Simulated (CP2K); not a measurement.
**GaNH3SBr (SMILES [NH2][Ga]([SH])[Br]): GFN1-xTB**

Aim: the vertical singlet–triplet gap of GaNH3SBr at GFN1-xTB, from 2 runs. 

The results are computed with CP2K 2026.2.

4 further runs of the same task are left out: 4 set aside as unsound or not needed.

### 1 The system as given

The species is GaNH3SBr (7 atoms), meant as a singlet with charge 0. SMILES: `[NH2][Ga]([SH])[Br]`. Geometry: a GFN2-xTB relaxation, a rough one for these elements and not checked as a minimum. This is one conformer, not always the lowest.

Bond lengths: N1–Ga2 1.825 Å, Ga2–S3 2.221 Å, Ga2–Br4 2.291 Å, N1–H5 1.012 Å, N1–H6 1.014 Å, S3–H7 1.334 Å. Angles: N1–Ga2–S3 123.7°, N1–Ga2–Br4 115.1°, S3–Ga2–Br4 121.1°, Ga2–N1–H5 122.5°, Ga2–N1–H6 123.8°, Ga2–S3–H7 92.4°, H5–N1–H6 109.7°.

### 2 Energy and gradient at GFN1-xTB

The input, qs.inp:

```
&GLOBAL
  PROJECT_NAME qs
  RUN_TYPE ENERGY_FORCE
  PRINT_LEVEL MEDIUM
&END GLOBAL

&FORCE_EVAL
  METHOD QS
  &DFT
    &QS
      METHOD XTB
      EPS_DEFAULT 1.0E-10
      &XTB
        GFN_TYPE 1
        CHECK_ATOMIC_CHARGES F
      &END XTB
    &END QS
    &POISSON
      PERIODIC NONE
      POISSON_SOLVER ANALYTIC
    &END POISSON
    &SCF
      SCF_GUESS ATOMIC
      EPS_SCF 1.0E-06
      MAX_SCF 50
      &OT
        MINIMIZER DIIS
        PRECONDITIONER FULL_ALL
      &END OT
      &OUTER_SCF
        EPS_SCF 1.0E-06
        MAX_SCF 10
      &END OUTER_SCF
    &END SCF
    &PRINT
      &MOMENTS
        PERIODIC F
        REFERENCE COM
        MAX_MOMENT 1
      &END MOMENTS
      &MO_CUBES
        NLUMO 3
        NHOMO -1
        WRITE_CUBE F
      &END MO_CUBES
      &HIRSHFELD OFF
      &END HIRSHFELD
    &END PRINT
  &END DFT
  &SUBSYS
    &CELL
      ABC 11.6 12.5 10.6
      PERIODIC NONE
    &END CELL
    &COORD
      N      0.500610     1.414400     0.362160
      Ga    -0.223050    -0.225970     0.022450
      S      0.631310    -1.671140    -1.432020
      Br    -2.197290    -0.657450     1.101060
      H      1.425140     1.677080     0.044180
      H      0.227600     2.001490     1.142330
      H     -0.364320    -2.538410    -1.240150
    &END COORD
    &TOPOLOGY
      &CENTER_COORDINATES
      &END CENTER_COORDINATES
    &END TOPOLOGY
  &END SUBSYS
  &PRINT
    &FORCES ON
    &END FORCES
  &END PRINT
&END FORCE_EVAL
```

The run is started by

```bash
$ OMP_NUM_THREADS=1 cp2k.psmp qs.inp > qs.out
```

Output:

```text
CP2K| version string:                                       CP2K version 2026.2
[...]
 GLOBAL| Method name                                                        CP2K
[...]
 GLOBAL| Run type                                                   ENERGY_FORCE
[...]
                             - Atoms:                                          7
[...]
                             - Spherical basis functions:                     37
[...]
 Number of electrons:                                                         24
[...]
     1 OT DIIS     0.15E+00    0.0     0.08242873       -13.7407182687 -1.37E+01
[...]
    12 OT DIIS     0.15E+00    0.0     0.00000058       -13.8290137362 -8.23E-10
  *** SCF run converged in    12 steps ***
[...]
 TB_DIPOLE| Moment [Debye]          0.15248321      -0.26995680       0.25899052
 TB_DIPOLE| Derivative [a.u.]       0.00000000       0.00000000       0.00000000
[...]
 ENERGY| Total FORCE_EVAL ( QS ) energy [hartree]            -13.829013736235238
 FORCES| Atomic forces [hartree/bohr]
 FORCES|   Atom     x               y               z               |f|
 FORCES|      1  4.12648086E-03  1.01738237E-02  8.20721430E-05   1.09791288E-02
 FORCES|      2  1.63107959E-02 -8.51162931E-03 -1.28782191E-02   2.24574804E-02
 FORCES|      3 -9.44268953E-03  4.88472093E-03  8.82643824E-03   1.38177746E-02
 FORCES|      4 -1.44190126E-02 -3.89692086E-03  7.04109831E-03   1.65127521E-02
 FORCES|      5 -2.87748010E-03 -8.41383633E-04  2.48715320E-03   3.89534969E-03
 FORCES|      6  2.05597406E-03 -3.67618339E-03 -3.58438612E-03   5.53074837E-03
 FORCES|      7  4.24593132E-03  1.86757256E-03 -1.97415662E-03   5.04113623E-03
 FORCES| Sum     1.57859836E-16  3.85975973E-17 -1.56125113E-17
 FORCES| Total atomic force                                       1.63258240E-16
[...]
```

Run time: 1.1 s. Hardware: 1 thread of Intel Xeon 6975P-C (Granite Rapids), shared host; peak memory 0.2 GiB.

### 3 The triplet, same level

The input, mol.inp:

```
&GLOBAL
  PROJECT_NAME mol
  RUN_TYPE ENERGY_FORCE
  PRINT_LEVEL MEDIUM
&END

&FORCE_EVAL
  METHOD QUICKSTEP
  &DFT
    MULTIPLICITY 3
    LSD T
    &QS
      METHOD XTB
      EPS_DEFAULT 1.0E-10
      &XTB
        GFN_TYPE 1
        CHECK_ATOMIC_CHARGES F
      &END
    &END
    &POISSON
      PERIODIC NONE
      POISSON_SOLVER ANALYTIC
    &END
    &SCF
      SCF_GUESS ATOMIC
      EPS_SCF 1.0E-06
      MAX_SCF 30
      &OT
        MINIMIZER DIIS
        PRECONDITIONER FULL_ALL
      &END
      &OUTER_SCF
        EPS_SCF 1.0E-06
        MAX_SCF 10
      &END
    &END
    &PRINT
      &MOMENTS
        PERIODIC F
        REFERENCE COM
        MAX_MOMENT 1
      &END
      &MO_CUBES
        NLUMO 1
        NHOMO -1
        WRITE_CUBE F
      &END
      &HIRSHFELD OFF
      &END
    &END
  &END
  &SUBSYS
    &CELL
      ABC 11.6 12.5 10.6
      PERIODIC NONE
    &END
    &COORD
      N      0.500610     1.414400     0.362160
      Ga    -0.223050    -0.225970     0.022450
      S      0.631310    -1.671140    -1.432020
      Br    -2.197290    -0.657450     1.101060
      H      1.425140     1.677080     0.044180
      H      0.227600     2.001490     1.142330
      H     -0.364320    -2.538410    -1.240150
    &END
    &TOPOLOGY
      &CENTER_COORDINATES
      &END
    &END
  &END
  &PRINT
    &FORCES ON
    &END
  &END
&END
```

The run is started by

```bash
$ OMP_NUM_THREADS=1 cp2k.psmp -i mol.inp > mol.out 2>&1
```

Output:

```text
CP2K| version string:                                       CP2K version 2026.2
[...]
 GLOBAL| Method name                                                        CP2K
[...]
 GLOBAL| Run type                                                   ENERGY_FORCE
[...]
                             - Atoms:                                          7
[...]
                             - Spherical basis functions:                     37
[...]
 Number of electrons:                                                         13
[...]
     1 OT DIIS     0.15E+00    0.0     0.05547291       -13.4585359563 -1.35E+01
[...]
    26 OT DIIS     0.15E+00    0.0     0.00000083       -13.6407045781 -2.09E-10
  *** SCF run converged in    26 steps ***
[...]
 TB_DIPOLE| Moment [Debye]          0.84978299       0.61406608       0.22413368
 TB_DIPOLE| Derivative [a.u.]       0.00000000       0.00000000       0.00000000
[...]
 ENERGY| Total FORCE_EVAL ( QS ) energy [hartree]            -13.640704578729343
 FORCES| Atomic forces [hartree/bohr]
 FORCES|   Atom     x               y               z               |f|
 FORCES|      1  3.33549584E-02  7.64906666E-02  9.89580973E-03   8.40315558E-02
 FORCES|      2  1.26669838E-03 -2.91137076E-02 -3.66363246E-03   2.93706435E-02
 FORCES|      3  2.22105169E-02 -3.95946299E-02 -4.04605583E-02   6.08119935E-02
 FORCES|      4 -6.23110408E-02 -1.15043527E-02  3.38532085E-02   7.18404877E-02
 FORCES|      5 -3.13543976E-03  6.53170891E-04  4.25319662E-03   5.32421789E-03
 FORCES|      6  4.30064770E-03 -2.94016957E-03 -3.71374644E-03   6.39781841E-03
 FORCES|      7  4.31365923E-03  6.00902231E-03 -1.64277735E-04   7.39885074E-03
 FORCES| Sum    -1.12757026E-17 -1.13624388E-16  1.66587664E-16
 FORCES| Total atomic force                                       2.01963097E-16
[...]
```

It took 2.7 s on 1 thread of Intel Xeon 6975P-C (Granite Rapids), shared host; peak memory 0.2 GiB.

### 4 Summary of results

At GFN1-xTB:

| quantity | value |
| --- | --- |
| singlet: total energy | -13.82901 Eh |
| singlet: dipole moment (from atomic charges alone) | 0.40 D |
| singlet: HOMO energy | -10.49 eV |
| singlet: dispersion energy | -6.76 kJ/mol |
| singlet: largest force on an atom | 1.155 eV/Å |
| triplet: total energy | -13.64070 Eh |
| triplet: dipole moment (from atomic charges alone) | 1.07 D |
| triplet: HOMO energy (highest over α and β) | -5.85 eV |
| triplet: dispersion energy | -6.76 kJ/mol |
| triplet: largest force on an atom | 4.321 eV/Å |
| vertical energy of the triplet above the singlet | 5.124 eV |

**Reading.** The method runs without spin polarisation, so open shells lack the exchange term that lowers high spin: such gaps come out too high and can have the wrong sign. The largest force (singlet) is 1.15 eV/Å: the shape isn't a stationary point for this species at this level. At this shape the triplet lies 5.12 eV (118 kcal/mol) above the singlet. The dipole (singlet) comes from point charges on the atoms alone, without atomic dipoles, so it is partial. The dipole (triplet) comes from point charges on the atoms alone, without atomic dipoles, so it is partial.
